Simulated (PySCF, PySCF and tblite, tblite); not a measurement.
# C6H11NS: a path driven as rotation about a bond, and NMR exchange, part 2 of 2

PySCF and tblite. Atoms count from 0.

## 8. Shieldings, end: revPBE/pcSseg-1

Job settings and geometry (Å):

```
{"job": {"kind": "nmr", "xc": "revPBE", "basis": "pcSseg-1", "pop": false}, "charge": 0, "multiplicity": 1}
C      1.424656     0.036551     1.270288
N      0.846241    -0.916468     0.353155
C      0.188279    -0.585704    -0.793036
C      0.378643    -1.565656    -1.915351
C     -0.566038     0.533751    -0.987598
C     -1.135561     1.439759    -0.055629
C     -1.463545     1.021078     1.345811
S     -1.615663     2.939007    -0.562259
H      1.210127     1.046242     0.927548
H      1.024549    -0.091184     2.278368
H      2.508834    -0.094932     1.313407
H      1.325588    -1.804792     0.323286
H      1.417220    -1.567523    -2.248486
H      0.132051    -2.572055    -1.577131
H     -0.256799    -1.320899    -2.760081
H     -0.796662     0.767948    -2.018490
H     -1.297269    -0.041575     1.499493
H     -2.512740     1.247058     1.533600
H     -0.885449     1.594182     2.069645
```

Output:

```text
coarse grid: 16024 points
cycle   1  E = -687.7922442866  dE =  7.832e-01  |g| = 6.076e-01  |ddm| = 4.080e+00
cycle   2  E = -687.4876847909  dE =  3.046e-01  |g| = 1.108e+00  |ddm| = 2.413e+00
cycle   3  E = -687.8245259509  dE = -3.368e-01  |g| = 5.014e-01  |ddm| = 2.103e+00
cycle   4  E = -687.9048708053  dE = -8.034e-02  |g| = 8.703e-02  |ddm| = 7.647e-01
cycle   5  E = -687.9063324716  dE = -1.462e-03  |g| = 6.295e-02  |ddm| = 2.104e-01
cycle   6  E = -687.9073523480  dE = -1.020e-03  |g| = 2.207e-02  |ddm| = 8.864e-02
cycle   7  E = -687.9074547138  dE = -1.024e-04  |g| = 1.003e-02  |ddm| = 3.053e-02
cycle   8  E = -687.9074807440  dE = -2.603e-05  |g| = 1.350e-03  |ddm| = 1.274e-02
cycle   9  E = -687.9074812108  dE = -4.668e-07  |g| = 5.117e-04  |ddm| = 2.230e-03
final grid: 149080 points
cycle  10  E = -687.9644503348  dE = -8.312e-05  |g| = 1.942e-02  |ddm| = 7.643e-02
cycle  11  E = -687.9636212922  dE =  8.290e-04  |g| = 5.327e-02  |ddm| = 8.573e-02
cycle  12  E = -687.9645011546  dE = -8.799e-04  |g| = 1.206e-02  |ddm| = 8.562e-02
cycle  13  E = -687.9645526954  dE = -5.154e-05  |g| = 1.998e-03  |ddm| = 1.725e-02
cycle  14  E = -687.9645535897  dE = -8.942e-07  |g| = 9.449e-04  |ddm| = 3.151e-03
cycle  15  E = -687.9645538540  dE = -2.643e-07  |g| = 1.736e-04  |ddm| = 1.386e-03
cycle  16  E = -687.9645538615  dE = -7.562e-09  |g| = 9.140e-05  |ddm| = 2.899e-04
cycle  17  E = -687.9645538635  dE = -2.008e-09  |g| = 2.525e-05  |ddm| = 1.089e-04
cycle  18  E = -687.9645538637  dE = -1.285e-10  |g| = 6.120e-06  |ddm| = 2.861e-05
converged SCF energy = -687.9645538637

GIAO shielding tensors (ppm)
atom      isotropic    diamagn.    paramagn.     s11        s22        s33       span
  0 C      143.031     247.584    -104.552    121.636    128.550    178.908     57.271
  1 N      151.537     325.852    -174.315     92.287    172.823    189.502     97.214
  2 C       37.385     256.232    -218.847    -52.157     32.079    132.234    184.391
  3 C      156.170     247.886     -91.715    130.770    151.072    186.668     55.898
  4 C       60.183     251.460    -191.277    -15.017     87.738    107.827    122.843
  5 C      -46.569     256.089    -302.658   -183.771    -98.482    142.546    326.317
  6 C      146.018     250.104    -104.086    120.440    142.025    175.590     55.150
  7 S     -395.294    1056.613   -1451.907  -1496.178   -223.743    534.039   2030.217
  8 H       28.580      32.184      -3.604     25.478     28.748     31.515      6.037
  9 H       28.337      30.479      -2.142     24.823     26.764     33.425      8.603
 10 H       28.671      29.164      -0.493     23.380     27.315     35.318     11.938
 11 H       28.235      34.865      -6.630     20.304     30.654     33.747     13.443
 12 H       29.565      29.140       0.425     26.271     27.623     34.801      8.531
 13 H       29.869      29.475       0.394     26.354     28.759     34.493      8.139
 14 H       29.987      29.897       0.089     25.748     29.043     35.170      9.422
 15 H       25.233      33.658      -8.425     21.452     23.578     30.669      9.216
 16 H       28.710      33.392      -4.682     24.422     30.629     31.079      6.657
 17 H       28.946      28.987      -0.042     25.126     28.230     33.481      8.355
 18 H       29.212      30.254      -1.042     26.608     29.252     31.775      5.167
```

Wall time 39 s (1 thread of AMD EPYC 9R14, shared host); peak memory 0.74 GiB.

This run: HOMO -4.18 eV, LUMO -2.36 eV; dipole 6.76 D.

## 9. The path in numbers

Job settings and geometry (Å):

```
{"job": {"smiles": "CNC(C)=CC(C)=S", "charge": 0, "mult": 1, "motion": "rotation", "what": "push-pull alkene", "atoms": [2, 4], "drives": [{"terms": [["t", [1, 2, 4, 5], 0.25], ["t", [1, 2, 4, 15], 0.25], ["t", [3, 2, 4, 5], 0.25], ["t", [3, 2, 4, 15], 0.25]], "by": 180, "n": 12}], "study": "path", "level": {"kind": "nmr", "xc": "revPBE", "basis": "pcSseg-1"}, "fields": [360, 600, 700], "first": 4, "seed": 991, "kind": "path"}, "charge": 0, "multiplicity": 1}
C      2.756183     0.359844     0.311366
N      1.765996    -0.611188    -0.076217
C      0.426315    -0.401872    -0.102382
C     -0.370811    -1.588193    -0.550921
C     -0.095345     0.809298     0.261603
C     -1.431003     1.267377     0.319143
C     -2.622967     0.438526    -0.040558
S     -1.695124     2.826301     0.817444
H      2.601171     0.687101     1.342682
H      3.741949    -0.091642     0.233511
H      2.720612     1.237819    -0.338925
H      2.101282    -1.517138    -0.357103
H     -1.062758    -1.903326     0.226583
H     -0.948902    -1.349265    -1.440447
H      0.282674    -2.427053    -0.784758
H      0.611798     1.568780     0.562536
H     -2.692235    -0.443944     0.593979
H     -2.574896     0.115021    -1.079444
H     -3.523742     1.032806     0.094445
```

Output:

```text
stationary points (kcal/mol above the start)
  n  kind          group   xTB      DFT    lowest mode
  0  minimum      Cs       0.00     0.00      34.0
  1  saddle       C1      28.38    29.46    -549.6
  2  minimum      C1       3.87     3.82      55.5

GFN2-xTB energies: T/K, barrier G, reaction G (kcal/mol), k forward, k back (1/s)
 150.00    26.68     4.35   8.53e-27   9.44e-21
 200.00    26.72     4.44   5.23e-17   1.85e-12
 250.00    26.78     4.53   4.06e-11   1.83e-07
 298.15    26.83     4.61   2.66e-07   0.000317
 350.00    26.90     4.69   0.000234     0.0997
 400.00    26.96     4.77     0.0311        6.3
 500.00    27.09     4.93         30   2.13e+03

revPBE/pcSseg-1 + D3(BJ) energies: T/K, barrier G, reaction G (kcal/mol), k forward, k back (1/s)
 150.00    27.76     4.31   2.21e-28   2.08e-22
 200.00    27.81     4.39   3.38e-18   1.06e-13
 250.00    27.87     4.48   4.54e-12   1.86e-08
 298.15    27.92     4.56   4.24e-08   4.65e-05
 350.00    27.98     4.64    4.9e-05     0.0194
 400.00    28.05     4.73     0.0079       1.51
 500.00    28.18     4.88         10        680
```

Barriers by level (kcal/mol; entropies in cal/(mol K)). Zero-point and thermal terms come from xTB in every row. ΔG‡ leaves symmetry out; the rate counts equivalent paths (a factor of 2); effective ΔG‡, where given, is the barrier that would give that rate by Eyring's equation alone:

```
                   level    ΔE‡  with zero-point    ΔH‡   ΔS‡  ΔG‡ (298 K)  ΔE of reaction  k at 298 K (1/s)  effective ΔG‡
                GFN2-xTB  28.38            26.56  26.35  -1.6        26.83            3.87           2.7e-07          26.42
revPBE/pcSseg-1 + D3(BJ)  29.46            27.65  27.44  -1.6        27.92            3.82           4.2e-08          27.51
```

Sites that the driver pairs across this motion, and where their lines would merge (no couplings; faster rotations or exchange between molecules can average them sooner):

```
nucleus                            sites: shielding (ppm)  proton frequency (MHz)  spread (Hz)  coalescence (K)  lines at 298 K
    ¹³C                        C5: -38.8; C5 (end): -46.6                     700         1370        not given               –
    ¹³C                        C0: 150.1; C0 (end): 143.0                     700         1252        not given               –
    ¹³C                          C4: 65.2; C4 (end): 60.2                     700          876        not given               –
    ¹³C                          C2: 41.4; C2 (end): 37.4                     700          705        not given               –
    ¹³C                        C6: 143.6; C6 (end): 146.0                     700          428        not given               –
     ¹H                      H15: 24.93; H15 (end): 25.23                     700          214        not given               –
     ¹H  H12, H13, H14: 29.50; H12, H13, H14 (end): 29.81                     700          211        not given               –
     ¹H      H8, H9, H10: 28.82; H8, H9, H10 (end): 28.53                     700          204        not given               –
```

A dash: the driver gave no coalescence for this row (it judged the minor form too scarce).

Rows that set an atom against itself at the end compare its shielding in the two forms.

## 10. Shieldings, start: revPBE/pcSseg-1

Job settings and geometry (Å):

```
{"job": {"kind": "nmr", "xc": "revPBE", "basis": "pcSseg-1", "scf": {"conv": 0.01, "max_cycle": 60}, "pop": false}, "charge": 0, "multiplicity": 1}
C      2.756183     0.359844     0.311366
N      1.765996    -0.611188    -0.076217
C      0.426315    -0.401872    -0.102382
C     -0.370811    -1.588193    -0.550921
C     -0.095345     0.809298     0.261603
C     -1.431003     1.267377     0.319143
C     -2.622967     0.438526    -0.040558
S     -1.695124     2.826301     0.817444
H      2.601171     0.687101     1.342682
H      3.741949    -0.091642     0.233511
H      2.720612     1.237819    -0.338925
H      2.101282    -1.517138    -0.357103
H     -1.062758    -1.903326     0.226583
H     -0.948902    -1.349265    -1.440447
H      0.282674    -2.427053    -0.784758
H      0.611798     1.568780     0.562536
H     -2.692235    -0.443944     0.593979
H     -2.574896     0.115021    -1.079444
H     -3.523742     1.032806     0.094445
```

Output:

```text
final grid: 149080 points
cycle   1  E = -687.8526064954  dE =  7.993e-01  |g| = 6.062e-01  |ddm| = 4.158e+00
cycle   2  E = -685.9547282233  dE =  1.898e+00  |g| = 1.996e+00  |ddm| = 7.108e+00
cycle   3  E = -687.7971825679  dE = -1.842e+00  |g| = 7.068e-01  |ddm| = 7.091e+00
cycle   4  E = -687.9589704607  dE = -1.618e-01  |g| = 2.145e-01  |ddm| = 1.182e+00
cycle   5  E = -687.9692272454  dE = -1.026e-02  |g| = 9.317e-02  |ddm| = 2.623e-01
cycle   6  E = -687.9719087457  dE = -2.682e-03  |g| = 3.122e-02  |ddm| = 1.356e-01
converged SCF energy = -687.9719087457

GIAO shielding tensors (ppm)
atom      isotropic    diamagn.    paramagn.     s11        s22        s33       span
  0 C      148.700     244.336     -95.636    124.692    143.831    177.577     52.884
  1 N      147.288     327.343    -180.055    112.036    133.393    196.436     84.400
  2 C       40.609     258.153    -217.544    -30.341     19.975    132.192    162.533
  3 C      157.133     250.770     -93.637    141.638    153.402    176.360     34.722
  4 C       64.953     256.068    -191.116     -4.248     73.592    125.514    129.762
  5 C      -37.163     255.121    -292.284   -174.925    -86.594    150.031    324.956
  6 C      147.220     249.008    -101.789    125.765    139.169    176.725     50.960
  7 S     -369.713    1057.143   -1426.856  -1344.352   -152.819    388.033   1732.385
  8 H       28.636      29.499      -0.864     25.176     26.283     34.448      9.272
  9 H       28.889      27.248       1.641     24.160     27.726     34.782     10.623
 10 H       28.641      29.496      -0.855     25.179     26.284     34.460      9.281
 11 H       28.520      36.119      -7.599     20.196     31.519     33.844     13.648
 12 H       28.631      31.487      -2.855     24.342     28.342     33.211      8.869
 13 H       28.628      31.504      -2.876     24.328     28.355     33.201      8.873
 14 H       30.870      31.707      -0.837     26.712     30.881     35.017      8.305
 15 H       24.942      35.721     -10.779     20.322     22.259     32.244     11.922
 16 H       28.896      30.979      -2.083     24.360     29.921     32.407      8.047
 17 H       28.898      30.967      -2.069     24.378     29.902     32.415      8.038
 18 H       29.107      29.018       0.089     26.154     28.912     32.254      6.100
```

Wall time 21 s (1 thread of AMD EPYC 9R14, shared host); peak memory 0.79 GiB.

Key values: HOMO -4.00 eV, LUMO -2.05 eV; dipole 7.05 D.

The input is unsound on purpose (SCF threshold far too loose), so these values are not to be used.

## 11. Single-point energy, saddle of leg 1: revPBE/pcSseg-1

Job settings and geometry (Å):

```
{"job": {"kind": "sp", "xc": "revPBE", "basis": "pcSseg-1", "scf": {"conv": 0.01, "max_cycle": 60}, "pop": false}, "charge": 0, "multiplicity": 1}
C      1.974273     0.295694     1.055417
N      1.364077    -0.698853     0.212983
C      0.398091    -0.453516    -0.661468
C     -0.140034    -1.594505    -1.450853
C     -0.140291     0.874670    -0.823050
C     -1.198694     1.360761    -0.108159
C     -1.860597     0.503921     0.932667
S     -1.818395     2.915659    -0.301548
H      1.477720     1.248379     0.875313
H      1.861307     0.020894     2.105038
H      3.037482     0.387191     0.827006
H      1.698461    -1.648831     0.323925
H      0.243285    -2.556072    -1.112570
H     -1.227571    -1.594720    -1.399052
H      0.121066    -1.459073    -2.501416
H      0.326247     1.497117    -1.569193
H     -1.382248    -0.473460     1.015904
H     -2.911591     0.369105     0.680404
H     -1.822589     1.005639     1.898651
```

Output:

```text
final grid: 149080 points
cycle   1  E = -687.7681362467  dE =  8.579e-01  |g| = 6.744e-01  |ddm| = 4.027e+00
cycle   2  E = -683.8334907896  dE =  3.935e+00  |g| = 2.607e+00  |ddm| = 7.478e+00
cycle   3  E = -687.7696823496  dE = -3.936e+00  |g| = 6.823e-01  |ddm| = 7.381e+00
cycle   4  E = -687.9136205468  dE = -1.439e-01  |g| = 1.955e-01  |ddm| = 1.167e+00
cycle   5  E = -687.9104489934  dE =  3.172e-03  |g| = 2.173e-01  |ddm| = 5.470e-01
cycle   6  E = -687.8925583152  dE =  1.789e-02  |g| = 2.792e-01  |ddm| = 8.157e-01
cycle   7  E = -687.9244700928  dE = -3.191e-02  |g| = 3.278e-02  |ddm| = 5.926e-01
cycle   8  E = -687.9247320352  dE = -2.619e-04  |g| = 1.165e-02  |ddm| = 4.282e-02
converged SCF energy = -687.9247320352
```

It took 16 s on 1 thread of AMD EPYC 9R14, shared host; peak memory 0.52 GiB.

In short: HOMO -3.44 eV, LUMO -2.97 eV; dipole 10.52 D.

The input is unsound on purpose (SCF threshold far too loose), so these values are not to be used.

## 12. Shieldings, end: revPBE/pcSseg-1

Job settings and geometry (Å):

```
{"job": {"kind": "nmr", "xc": "revPBE", "basis": "pcSseg-1", "scf": {"conv": 0.01, "max_cycle": 60}, "pop": false}, "charge": 0, "multiplicity": 1}
C      1.424656     0.036551     1.270288
N      0.846241    -0.916468     0.353155
C      0.188279    -0.585704    -0.793036
C      0.378643    -1.565656    -1.915351
C     -0.566038     0.533751    -0.987598
C     -1.135561     1.439759    -0.055629
C     -1.463545     1.021078     1.345811
S     -1.615663     2.939007    -0.562259
H      1.210127     1.046242     0.927548
H      1.024549    -0.091184     2.278368
H      2.508834    -0.094932     1.313407
H      1.325588    -1.804792     0.323286
H      1.417220    -1.567523    -2.248486
H      0.132051    -2.572055    -1.577131
H     -0.256799    -1.320899    -2.760081
H     -0.796662     0.767948    -2.018490
H     -1.297269    -0.041575     1.499493
H     -2.512740     1.247058     1.533600
H     -0.885449     1.594182     2.069645
```

Output:

```text
final grid: 149080 points
cycle   1  E = -687.8514131406  dE =  7.845e-01  |g| = 5.978e-01  |ddm| = 4.077e+00
cycle   2  E = -687.5320008031  dE =  3.194e-01  |g| = 1.114e+00  |ddm| = 2.453e+00
cycle   3  E = -687.8812646180  dE = -3.493e-01  |g| = 5.017e-01  |ddm| = 2.149e+00
cycle   4  E = -687.9620376200  dE = -8.077e-02  |g| = 8.535e-02  |ddm| = 7.696e-01
cycle   5  E = -687.9634234669  dE = -1.386e-03  |g| = 6.249e-02  |ddm| = 2.082e-01
converged SCF energy = -687.9634234669

GIAO shielding tensors (ppm)
atom      isotropic    diamagn.    paramagn.     s11        s22        s33       span
  0 C      143.527     247.737    -104.209    122.269    128.073    180.240     57.971
  1 N      153.752     325.474    -171.722     93.743    175.026    192.486     98.743
  2 C       36.975     256.818    -219.843    -54.261     33.173    132.012    186.273
  3 C      156.336     248.150     -91.814    131.401    150.966    186.640     55.239
  4 C       65.982     250.445    -184.463    -10.391     90.111    118.225    128.616
  5 C      -47.787     256.050    -303.837   -180.268   -103.223    140.131    320.399
  6 C      145.986     250.114    -104.128    121.242    141.919    174.797     53.555
  7 S     -338.261    1057.282   -1395.543  -1321.589   -212.022    518.828   1840.417
  8 H       28.274      32.216      -3.942     25.179     28.726     30.916      5.737
  9 H       28.137      30.494      -2.357     24.450     26.639     33.322      8.872
 10 H       28.599      29.163      -0.564     23.323     27.225     35.248     11.925
 11 H       28.191      34.856      -6.665     20.037     30.682     33.855     13.818
 12 H       29.510      29.088       0.422     26.182     27.668     34.679      8.497
 13 H       29.810      29.437       0.373     26.348     28.715     34.367      8.018
 14 H       29.943      29.825       0.118     26.133     28.840     34.856      8.723
 15 H       25.430      33.576      -8.146     21.317     24.722     30.251      8.934
 16 H       28.270      33.388      -5.118     23.696     30.380     30.735      7.039
 17 H       28.898      28.947      -0.048     24.922     28.297     33.477      8.555
 18 H       29.081      30.227      -1.146     26.206     29.292     31.746      5.540
```

Run time: 21 s. Hardware: 1 thread of AMD EPYC 9R14, shared host; peak memory 0.79 GiB.

In short: HOMO -4.28 eV, LUMO -2.39 eV; dipole 7.24 D.

The input is unsound on purpose (SCF threshold far too loose), so these values are not to be used.

## 13. Second level: revPBE/pcSseg-1 + D3(BJ)

The job, as its differences from that of step 9:

```diff
@@ -1,2 +1,2 @@
-{"job": {"smiles": "CNC(C)=CC(C)=S", "charge": 0, "mult": 1, "motion": "rotation", "what": "push-pull alkene", "atoms": [2, 4], "drives": [{"terms": [["t", [1, 2, 4, 5], 0.25], ["t", [1, 2, 4, 15], 0.25], ["t", [3, 2, 4, 5], 0.25], ["t", [3, 2, 4, 15], 0.25]], "by": 180, "n": 12}], "study": "path", "level": {"kind": "nmr", "xc": "revPBE", "basis": "pcSseg-1"}, "fields": [360, 600, 700], "first": 4, "seed": 991, "kind": "path"}, "charge": 0, "multiplicity": 1}
+{"job": {"smiles": "CNC(C)=CC(C)=S", "charge": 0, "mult": 1, "motion": "rotation", "what": "push-pull alkene", "atoms": [2, 4], "drives": [{"terms": [["t", [1, 2, 4, 5], 0.25], ["t", [1, 2, 4, 15], 0.25], ["t", [3, 2, 4, 5], 0.25], ["t", [3, 2, 4, 15], 0.25]], "by": 180, "n": 12}], "study": "path", "level": {"kind": "nmr", "xc": "revPBE", "basis": "pcSseg-1", "bad": "SCF threshold far too loose", "scf": {"conv": 0.01, "max_cycle": 60}}, "fields": [360, 600, 700], "first": 4, "seed": 991, "kind": "pathvar"}, "charge": 0, "multiplicity": 1}
 C      2.756183     0.359844     0.311366
```

Output:

```text
stationary points (kcal/mol above the start)
  n  kind          group   xTB      DFT    lowest mode
  0  minimum      Cs       0.00     0.00      34.0
  1  saddle       C1      28.38    29.31    -549.6
  2  minimum      C1       3.87     4.35      55.5

GFN2-xTB energies: T/K, barrier G, reaction G (kcal/mol), k forward, k back (1/s)
 150.00    26.68     4.35   8.53e-27   9.44e-21
 200.00    26.72     4.44   5.23e-17   1.85e-12
 250.00    26.78     4.53   4.06e-11   1.83e-07
 298.15    26.83     4.61   2.66e-07   0.000317
 350.00    26.90     4.69   0.000234     0.0997
 400.00    26.96     4.77     0.0311        6.3
 500.00    27.09     4.93         30   2.13e+03

revPBE/pcSseg-1 + D3(BJ) energies: T/K, barrier G, reaction G (kcal/mol), k forward, k back (1/s)
 150.00    27.61     4.84   3.74e-28   2.09e-21
 200.00    27.66     4.92   5.01e-18   5.98e-13
 250.00    27.71     5.01   6.22e-12   7.41e-08
 298.15    27.77     5.09   5.52e-08   0.000148
 350.00    27.83     5.18   6.13e-05     0.0522
 400.00    27.89     5.26    0.00961       3.58
 500.00    28.03     5.41       11.7   1.36e+03
```

This level is unsound on purpose: SCF threshold far too loose. Its values are not to be used.

Barriers by level (kcal/mol; entropies in cal/(mol K)). Zero-point and thermal terms come from xTB in every row. ΔG‡ leaves symmetry out; the rate counts equivalent paths (a factor of 2); effective ΔG‡, where given, is the barrier that would give that rate by Eyring's equation alone:

```
                   level    ΔE‡  with zero-point    ΔH‡   ΔS‡  ΔG‡ (298 K)  ΔE of reaction  k at 298 K (1/s)  effective ΔG‡
                GFN2-xTB  28.38            26.56  26.35  -1.6        26.83            3.87           2.7e-07          26.42
revPBE/pcSseg-1 + D3(BJ)  29.31            27.49  27.28  -1.6        27.77            4.35           5.5e-08          27.36
```

## 14. Outcome

The summary covers parts 1 to 2.

| quantity | value |
| --- | --- |
| barrier (revPBE/pcSseg-1 + D3(BJ)) | ΔE‡ 29.5, ΔG‡(298 K) 27.9 kcal/mol |
| barrier (GFN2-xTB) | ΔE‡ 28.4 kcal/mol |
| rate at 298 K | 4.2e-08 s⁻¹ |
| end of the path | 3.8 kcal/mol from the start |
| stages that failed or stayed incomplete | 1 |

In words: The barrier is 29.5 kcal/mol at the DFT level (xTB: 28.4); with thermal terms and the count of paths the DFT value gives a rate of 4.2e-08 s⁻¹ at 298 K. An error of 1.4 kcal/mol changes that rate tenfold.
